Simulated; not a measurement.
# H₂ on a two-dimensional sheet of SiGe of the honeycomb type: a line through an energy map

Aim: follow the energy of H₂ on a two-dimensional sheet of SiGe of the honeycomb type (8 atoms of substrate and one adsorbate in a 2 × 2 cell) along one coordinate, height of the H2 axis above the plane of Si1, with the other held at distance H9-H10 = 0.750 Å.

Method: DFT PBE+D3(BJ), scalar-relativistic, plane waves, PAW.

8 further runs of the same task are left out: 8 set aside as unsound or not needed. Runs told in other sessions of the task aren't counted.

## Step 1: Starting point

It takes space group Cm (No. 8, monoclinic). Conventional cell: a = 13.582 Å, b = 7.841 Å, c = 18.588 Å, α = 90.00°, β = 90.00°, γ = 90.00°. Si (site symmetry m) is surrounded by 3 Ge at 2.34 Å. Around Si (site symmetry 1) lie 3 Ge at 2.34 Å. Si (site symmetry m) has 1 H at 1.08 Å in its first shell of neighbours. Ge (site symmetry m) has 3 Si at 2.34 Å in its first shell of neighbours. Ge (site symmetry 1) is surrounded by 3 Si at 2.34 Å. Around Ge (site symmetry m) lie 2 H at 1.55 to 2.03 Å and 3 Si at 2.34 Å. H (site symmetry m) is surrounded by 1 H at 0.75 Å and 1 Si at 1.08 Å. H (site symmetry m) has 1 H at 0.75 Å in its first shell of neighbours.

Coordinates:

```xyz
10
Lattice="7.8413 0.0000 0.0000 -3.9207 6.7908 0.0000 0.0000 0.0000 18.5880" Properties=species:S:1:pos:R:3 pbc="T T T"
Si    0.0000    2.2636    4.5880
Si   -1.9603    5.6590    4.5880
Si    3.9207    2.2636    4.5880
Si    1.9603    5.6590    4.5880
Ge    1.9603    1.1318    4.0000
Ge    0.0000    4.5272    4.0000
Ge    5.8810    1.1318    4.0000
Ge    3.9207    4.5272    4.0000
H     2.6157    5.2806    5.3580
H     3.2652    4.9056    5.3580
```

This is the geometry of the first run shown, built on a cell relaxed beforehand with the same method.

## Step 2: The scan

Atoms count from 1 in the order of the input.

H2 lies flat over one site of a rigid substrate while its bond length and height are varied.

- distance H9-H10: 8 values from 0.650 to 2.650 Å
- height of the H2 axis above the plane of Si1: 9 values from 0.45 to 3.60 Å

Nothing else is relaxed. Points are written as (first, second).

## Step 3: Grid point (0.750 Å, 0.77 Å)

A dipole layer in the vacuum cancels the field that periodic copies would set up if the slab's two faces differ.

File input.yaml:

```yaml
crystal:
  lattice:
    - [7.8413017966, -1.0e-10, 0.0]
    - [-3.9206508982, 6.7907665546, 0.0]
    - [0.0, 0.0, 18.5880098198]
  atoms:
    - { symbol: Si, position: [0.1666666667, 0.3333333333, 0.2468263071] }
    - { symbol: Si, position: [0.1666666667, 0.8333333333, 0.2468263071] }
    - { symbol: Si, position: [0.6666666667, 0.3333333333, 0.2468263071] }
    - { symbol: Si, position: [0.6666666667, 0.8333333333, 0.2468263071] }
    - { symbol: Ge, position: [0.3333333333, 0.1666666667, 0.2151924837] }
    - { symbol: Ge, position: [0.3333333333, 0.6666666667, 0.2151924837] }
    - { symbol: Ge, position: [0.8333333333, 0.1666666667, 0.2151924837] }
    - { symbol: Ge, position: [0.8333333333, 0.6666666667, 0.2151924837] }
    - { symbol: H, position: [0.7223889787, 0.7776110213, 0.2882508602] }
    - { symbol: H, position: [0.7776110213, 0.7223889787, 0.2882508602] }
basis:
  ecutwfc: 420
kpoints:
  mp_grid: { grid: [6, 6, 1] }
hamiltonian:
  xc: pbe
  pseudopotentials: { kind: paw, paw: { folder: soft_1 } }
  dispersion: d3bj
scf:
  occupations: { method: gaussian, width: 0.1 }
output:
  forces: true
  eigenvalues: true
efield:
  axis: 3
  dipole_correction: true
  ramp_width: 0.04
```

On the command line:

```bash
> dft run input.yaml --threads 1 --pin off --max-ram 3072MiB --backend cpu --events-out ev --progress --plain --runs-dir out
```

Standard output, cut to the lines that bear on the results:

```text
Warning: RAYON_NUM_THREADS=1 ignored (pool sized by the plan → 1); use --threads N
[...]
Pseudopotentials: kind: paw
Pseudopotential: Si, paw, valence charge 4, recommended cutoff 420 eV (normal), <dir>
Pseudopotential: Ge, paw, valence charge 14, recommended cutoff 420 eV (normal), <dir>
Pseudopotential: H, paw, valence charge 1, recommended cutoff 420 eV (normal), <dir>
Functional definition: PBE
[...]
Crystal: 10 atoms, lattice volume = 989.783 Å³
Basis set: ecut = 420 eV, 19293 PW (Γ), exchange–correlation on 108×108×250 points (8 copies of the dense FFT grid, shifted against one another)
Bands: 47, of which v1, the nominal top of the filled ones, is band 37 counted from 1 (36 counted from 0)
Symmetry: 2 space group operations
Space group: Cm (ITA 8), of the structure as read, at distance tolerance 1.0e-4 Å
k-points: 13 of 36 (time reversal used)
[...]
SCF iter   1: F=—  HF=-19746.743828 eV  |F-HF|=—  |Δ(HF+E_count)|=         —  Δρ=2.72e-2  dr2=7.68e0  ethr=3.10e-3  p=-0.000 e·Å  D=-6.42e-8 V/Å  ΔV_dip=0.00 eV  dr2_dipole=4.79e-3  V_vac-E_F(+/−)=5.92/5.92 eV  ⟨swp⟩=13.0  Hψ=3500  notcnv=0
[...]
SCF iter  10: F=-19744.523822 eV  HF=-19744.523822 eV  |F-HF|=4.84e-8  |Δ(HF+E_count)|=   2.80e-7  Δρ=7.35e-7  dr2=6.88e-9  ethr=1.35e-10  p=0.072 e·Å  D=1.31e-2 V/Å  ΔV_dip=-0.24 eV  dr2_dipole=1.33e-11  V_vac-E_F(+/−)=4.31/4.56 eV  ⟨swp⟩=8.1  Hψ=2227  notcnv=0
[...]
SCF converged after 10 iterations
Free energy (F): -19744.523822 eV
[...]
E sigma→0 (E₀):  -19744.518829 eV
Entropy (-TS):   -0.009986 eV (-0.999 meV/atom)
Fermi energy:    -2.339533 eV
Dipole field:    D = 0.013094 V/Å  (p = 0.071625 e·Å, saw-weighted, corrected)
Work function:   Φ+ = 4.3142 eV   Φ− = 4.5576 eV
Levels:          The Fermi level and band energies are counted from a zero that moves with the ramp; work functions are not
[...]
--- Forces (eV/Å), atoms counted from 1 ---
  atom   1  Si     0.00837767    -0.00483685     0.09068509
  atom   2  Si     0.27655089     0.12179718     0.04167062
  atom   3  Si     0.03279600    -0.30039868     0.04167062
  atom   4  Si   -12.37399181     7.14412750   -14.11514406
  atom   5  Ge    -0.00213400     0.00123206    -0.14568055
  atom   6  Ge    -0.46672237    -0.35505738    -0.27492999
  atom   7  Ge     0.07412753     0.58172212    -0.27492999
  atom   8  Ge     2.67074203    -1.54195363    -3.56432650
[...]
--- Band table (eV; the first three rows and the last of 13) ---
[...]
```

Run time: 37 s. Hardware: 1 thread of Intel Xeon 6975P-C (Granite Rapids), shared host; peak memory 1 GiB.

This gives work function 4.31 eV (top face), 4.56 eV (bottom face); gap on the mesh 0.07 eV, too small against the smearing to count; dipole along +c 0.072 e·Å per cell.

## Step 4: Point (0.750 Å, 1.09 Å)

input.yaml, as its differences from that of step 3:

```diff
@@ -14,4 +14,4 @@
     - { symbol: Ge, position: [0.8333333333, 0.6666666667, 0.2151924837] }
-    - { symbol: H, position: [0.7223889787, 0.7776110213, 0.2882508602] }
-    - { symbol: H, position: [0.7776110213, 0.7223889787, 0.2882508602] }
+    - { symbol: H, position: [0.7223889787, 0.7776110213, 0.3054662589] }
+    - { symbol: H, position: [0.7776110213, 0.7223889787, 0.3054662589] }
 basis:
```

On the command line:

```bash
> dft run input.yaml --threads 1 --pin off --max-ram 3072MiB --backend cpu --events-out ev --progress --plain --runs-dir out
```

Standard output, cut to the lines that bear on the results:

```text
[...]
SCF converged after 10 iterations
Free energy (F): -19748.265894 eV
[...]
E sigma→0 (E₀):  -19748.262203 eV
Entropy (-TS):   -0.007381 eV (-0.738 meV/atom)
Fermi energy:    -2.299647 eV
Dipole field:    D = 0.015121 V/Å  (p = 0.082711 e·Å, saw-weighted, corrected)
Work function:   Φ+ = 4.2563 eV   Φ− = 4.5374 eV
Levels:          The Fermi level and band energies are counted from a zero that moves with the ramp; work functions are not
[...]
--- Forces (eV/Å), atoms counted from 1 ---
  atom   1  Si    -0.00624485     0.00360546     0.11295203
  atom   2  Si     0.09959137     0.10615503     0.11819793
  atom   3  Si    -0.04213726    -0.13932617     0.11819793
  atom   4  Si    -3.26589400     1.88556478    -4.75703241
  atom   5  Ge     0.01483004    -0.00856213    -0.16958053
  atom   6  Ge    -0.34508823    -0.31921056    -0.26093593
  atom   7  Ge     0.10390034     0.45846045    -0.26093593
  atom   8  Ge     1.49181355    -0.86129895    -1.68167170
[...]
--- Band table (eV; the first three rows and the last of 13) ---
[...]
```

It took 29 s on 1 thread of Intel Xeon 6975P-C (Granite Rapids), shared host; peak memory 1 GiB.

This gives work function 4.26 eV (top face), 4.54 eV (bottom face); dipole along +c 0.083 e·Å per cell.

## Step 5: Grid point (0.750 Å, 1.41 Å)

input.yaml, as its differences from that of step 4:

```diff
@@ -14,4 +14,4 @@
     - { symbol: Ge, position: [0.8333333333, 0.6666666667, 0.2151924837] }
-    - { symbol: H, position: [0.7223889787, 0.7776110213, 0.3054662589] }
-    - { symbol: H, position: [0.7776110213, 0.7223889787, 0.3054662589] }
+    - { symbol: H, position: [0.7223889787, 0.7776110213, 0.3226816576] }
+    - { symbol: H, position: [0.7776110213, 0.7223889787, 0.3226816576] }
 basis:
```

On the command line:

```bash
> dft run input.yaml --threads 1 --pin off --max-ram 3072MiB --backend cpu --events-out ev --progress --plain --runs-dir out
```

Standard output, cut to the lines that bear on the results:

```text
Warning: RAYON_NUM_THREADS=1 ignored (pool sized by the plan → 1); use --threads N
[...]
[... 5 set-up lines as earlier in the session ...]
[...]
Crystal: 10 atoms, lattice volume = 989.783 Å³
Basis set: ecut = 420 eV, 19293 PW (Γ), exchange–correlation on 108×108×250 points (8 copies of the dense FFT grid, shifted against one another)
Bands: 47, of which v1, the nominal top of the filled ones, is band 37 counted from 1 (36 counted from 0)
[... 2 set-up lines as earlier in the session ...]
k-points: 13 of 36 (time reversal used)
[...]
SCF converged after 9 iterations
Free energy (F): -19749.730915 eV
[...]
E sigma→0 (E₀):  -19749.725999 eV
Entropy (-TS):   -0.009832 eV (-0.983 meV/atom)
Fermi energy:    -2.228448 eV
Dipole field:    D = 0.018404 V/Å  (p = 0.100670 e·Å, saw-weighted, corrected)
Work function:   Φ+ = 4.1604 eV   Φ− = 4.5025 eV
Levels:          The Fermi level and band energies are counted from a zero that moves with the ramp; work functions are not
[...]
--- Forces (eV/Å), atoms counted from 1 ---
  atom   1  Si     0.05296502    -0.03057937     0.13008222
  atom   2  Si    -0.16348182     0.00688970     0.09907745
  atom   3  Si    -0.08770757     0.13813456     0.09907745
  atom   4  Si    -1.13476172     0.65515498    -1.79320523
  atom   5  Ge    -0.02813257     0.01624235    -0.08094750
  atom   6  Ge    -0.05759149    -0.14315887    -0.21470616
  atom   7  Ge     0.09518347     0.12145513    -0.21470616
  atom   8  Ge     1.06604652    -0.61548225    -1.33153692
[...]
--- Band table (eV; the first three rows and the last of 13) ---
[...]
```

Wall time 31 s (1 thread of Intel Xeon 6975P-C (Granite Rapids), shared host); peak memory 1 GiB.

This gives work function 4.16 eV (top face), 4.50 eV (bottom face); gap on the mesh 0.09 eV, too small against the smearing to count; dipole along +c 0.101 e·Å per cell.

## Step 6: Point (0.750 Å, 1.73 Å)

input.yaml, as its differences from that of step 5:

```diff
@@ -14,4 +14,4 @@
     - { symbol: Ge, position: [0.8333333333, 0.6666666667, 0.2151924837] }
-    - { symbol: H, position: [0.7223889787, 0.7776110213, 0.3226816576] }
-    - { symbol: H, position: [0.7776110213, 0.7223889787, 0.3226816576] }
+    - { symbol: H, position: [0.7223889787, 0.7776110213, 0.3398970563] }
+    - { symbol: H, position: [0.7776110213, 0.7223889787, 0.3398970563] }
 basis:
```

On the command line:

```bash
> dft run input.yaml --threads 1 --pin off --max-ram 3072MiB --backend cpu --events-out ev --progress --plain --runs-dir out
```

Standard output, cut to the lines that bear on the results:

```text
[...]
SCF converged after 10 iterations
Free energy (F): -19750.647967 eV
[...]
E sigma→0 (E₀):  -19750.647947 eV
Entropy (-TS):   -0.000040 eV (-0.004 meV/atom)
Fermi energy:    -2.313022 eV
Dipole field:    D = 0.012954 V/Å  (p = 0.070859 e·Å, saw-weighted, corrected)
Work function:   Φ+ = 4.2960 eV   Φ− = 4.5368 eV
Levels:          The Fermi level and band energies are counted from a zero that moves with the ramp; work functions are not
[...]
--- Forces (eV/Å), atoms counted from 1 ---
  atom   1  Si     0.03573372    -0.02063087     0.09477546
  atom   2  Si    -0.17133198    -0.03741553     0.02904992
  atom   3  Si    -0.05326320     0.16708561     0.02904992
  atom   4  Si    -0.69039172     0.39859785    -1.32820403
  atom   5  Ge    -0.03640657     0.02101934    -0.01258006
  atom   6  Ge     0.04628929    -0.04261622    -0.12830968
  atom   7  Ge     0.06005138    -0.01877959    -0.12830968
  atom   8  Ge     0.58020340    -0.33498059    -0.91887795
[...]
--- Band table (eV; the first three rows and the last of 13) ---
[...]
```

Run time: 34 s. Hardware: 1 thread of Intel Xeon 6975P-C (Granite Rapids), shared host; peak memory 1.1 GiB.

Read from this run: gap on the mesh 0.48 eV (a mesh can miss band crossings, so it may be none); dipole along +c 0.071 e·Å per cell.

## Step 7: The run at (0.750 Å, 2.05 Å)

input.yaml, as its differences from that of step 6:

```diff
@@ -14,4 +14,4 @@
     - { symbol: Ge, position: [0.8333333333, 0.6666666667, 0.2151924837] }
-    - { symbol: H, position: [0.7223889787, 0.7776110213, 0.3398970563] }
-    - { symbol: H, position: [0.7776110213, 0.7223889787, 0.3398970563] }
+    - { symbol: H, position: [0.7223889787, 0.7776110213, 0.357112455] }
+    - { symbol: H, position: [0.7776110213, 0.7223889787, 0.357112455] }
 basis:
```

On the command line:

```bash
> dft run input.yaml --threads 1 --pin off --max-ram 3072MiB --backend cpu --events-out ev --progress --plain --runs-dir out
```

Standard output, cut to the lines that bear on the results:

```text
[...]
SCF converged after 10 iterations
Free energy (F): -19751.195372 eV
[...]
E sigma→0 (E₀):  -19751.194570 eV
Entropy (-TS):   -0.001604 eV (-0.160 meV/atom)
Fermi energy:    -2.372160 eV
Dipole field:    D = 0.006612 V/Å  (p = 0.036168 e·Å, saw-weighted, corrected)
Work function:   Φ+ = 4.4107 eV   Φ− = 4.5336 eV
Levels:          The Fermi level and band energies are counted from a zero that moves with the ramp; work functions are not
[...]
--- Forces (eV/Å), atoms counted from 1 ---
  atom   1  Si    -0.00224688     0.00129724     0.05423847
  atom   2  Si    -0.12679994    -0.02388288     0.00403324
  atom   3  Si    -0.04271678     0.12175341     0.00403324
  atom   4  Si    -0.32009054     0.18480436    -0.67047594
  atom   5  Ge     0.00149444    -0.00086282     0.00587316
  atom   6  Ge     0.07519568    -0.01206533    -0.05540632
  atom   7  Ge     0.04804673    -0.05908870    -0.05540632
  atom   8  Ge     0.27139781    -0.15669160    -0.49478455
[...]
--- Band table (eV; the first three rows and the last of 13) ---
[...]
```

It took 35 s on 1 thread of Intel Xeon 6975P-C (Granite Rapids), shared host; peak memory 1 GiB.

From the log: work function 4.41 eV (top face), 4.53 eV (bottom face); gap on the mesh 0.23 eV, too small against the smearing to count; dipole along +c 0.036 e·Å per cell.

(Continued in part 2 of 2.)
